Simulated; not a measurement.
Debugging the energy of protonation at one site of AgHO, SMILES [OH][Ag] (unnamed code's Python interface).

`pa_agho.py`
```python
# -*- coding: utf-8 -*-
"""Adding a proton to AgHO."""

import dft
import numpy as np

GEOMETRY = """
O    -0.22280   -0.07470   -0.13850
Ag    1.37350   -0.17670    0.73530
H    -1.16170    0.18660   -0.61010
"""

system = dft.Crystal.molecule()
for line in GEOMETRY.strip().splitlines():
    symbol, *xyz = line.split()
    system = system.atom(symbol, [float(v) for v in xyz])

calculation = (
    system.calculation()
    .basis(gaussian="def2-TZVP")
    .functional("B3LYP")
    .hubbard("O", "p", u_eff=4.0)
)
symbols = [site.symbol for site in system.cartesian_sites]
start = np.array([site.position_ang for site in system.cartesian_sites], dtype=float)
rep = calculation.relax(force_tolerance=0.01, max_steps=30).run(threads=1, pin="off").report
end = np.array(rep["positions_ang"])

# put the proton on the side away from the neighbours, slightly off axis
away = sum((end[0] - end[j]) / np.linalg.norm(end[0] - end[j]) for j in [1, 2]) + np.array([0.15, 0.1, -0.2])
proton = end[0] + 1.0 * away / np.linalg.norm(away)
acid = dft.Crystal.molecule()
for symbol, place in zip(symbols, end):
    acid = acid.atom(symbol, place.tolist())
acid = acid.atom("H", proton.tolist())
protonated = (
    acid.calculation()
    .basis(gaussian="def2-TZVP")
    .functional("B3LYP")
    .hubbard("O", "p", u_eff=4.0)
    .charge(1)
    .relax(force_tolerance=0.01, max_steps=80)
)
after = protonated.run(threads=1, pin="off").report
xyz = np.array(after["positions_ang"])
reach = np.linalg.norm(xyz[:-1] - xyz[-1], axis=1)
print(f"base {rep['free_energy_ev']:.5f} eV, protonated {after['free_energy_ev']:.5f} eV")
print(f"the proton ends {reach.min():.3f} A from {symbols[reach.argmin()]}{reach.argmin()}")
print(f"electronic proton affinity {23.060548 * (rep['free_energy_ev'] - after['free_energy_ev']):.1f} kcal/mol")
```

```console
$ python pa_agho.py
Traceback (most recent call last):
  File "pa_agho.py", line 26, in <module>
    rep = calculation.relax(force_tolerance=0.01, max_steps=30).run(threads=1, pin="off").report
          ~~~~~~~~~~~~~~~~~~~~~~~~~~~~~~~~~~~~~~~~~~~~~~~~~~~~~~~~~^^^^^^^^^^^^^^^^^^^^^^
  ...
dft.RefusalError: invalid value for `basis.gaussian`: such a run doesn't read hamiltonian.hubbard; remove what it names
$ echo $?
1
```
(Library frames cut from the traceback.)

Why does it end like this?

The fault: a Hubbard U isn't read in a Gaussian basis. The change:

The script, `pa_agho.py`:
```python
# -*- coding: utf-8 -*-
"""Adding a proton to AgHO."""

import dft
import numpy as np

GEOMETRY = """
O    -0.22280   -0.07470   -0.13850
Ag    1.37350   -0.17670    0.73530
H    -1.16170    0.18660   -0.61010
"""

system = dft.Crystal.molecule()
for line in GEOMETRY.strip().splitlines():
    symbol, *xyz = line.split()
    system = system.atom(symbol, [float(v) for v in xyz])

calculation = (
    system.calculation()
    .basis(gaussian="def2-TZVP")
    .functional("B3LYP")
)
symbols = [site.symbol for site in system.cartesian_sites]
start = np.array([site.position_ang for site in system.cartesian_sites], dtype=float)
rep = calculation.relax(force_tolerance=0.01).run(threads=1, pin="off").report
end = np.array(rep["positions_ang"])

# put the proton on the side away from the neighbours, slightly off axis
away = sum((end[0] - end[j]) / np.linalg.norm(end[0] - end[j]) for j in [1, 2]) + np.array([0.15, 0.1, -0.2])
proton = end[0] + 1.0 * away / np.linalg.norm(away)
acid = dft.Crystal.molecule()
for symbol, place in zip(symbols, end):
    acid = acid.atom(symbol, place.tolist())
acid = acid.atom("H", proton.tolist())
protonated = (
    acid.calculation()
    .basis(gaussian="def2-TZVP")
    .functional("B3LYP")
    .charge(1)
    .relax(force_tolerance=0.01, max_steps=80)
)
after = protonated.run(threads=1, pin="off").report
xyz = np.array(after["positions_ang"])
reach = np.linalg.norm(xyz[:-1] - xyz[-1], axis=1)
print(f"base {rep['free_energy_ev']:.5f} eV, protonated {after['free_energy_ev']:.5f} eV")
print(f"the proton ends {reach.min():.3f} A from {symbols[reach.argmin()]}{reach.argmin()}")
print(f"electronic proton affinity {23.060548 * (rep['free_energy_ev'] - after['free_energy_ev']):.1f} kcal/mol")
```

With that change:

Output of `python pa_agho.py`:
```text
base -6064.77732 eV, protonated -6074.97496 eV
the proton ends 0.966 A from O0
electronic proton affinity 235.2 kcal/mol
```

Reading the output:
- Total energies depend on the basis set; only differences at equal settings carry meaning.
- The proton is put on one chosen atom, which needn't be the most basic site, so the molecule's proton affinity can be higher; the ends are stationary points, not checked by frequencies, and zero-point and thermal terms count only where printed.
- def2 sets replace the cores of elements past krypton by effective core potentials.
- b3lyp holds the VWN-RPA fit, as in Gaussian; the form of ORCA and Turbomole is b3lyp5.
- It ran for 33 s on 1 thread of Arm Neoverse V1 (shared host), peak memory 0.2 GiB.
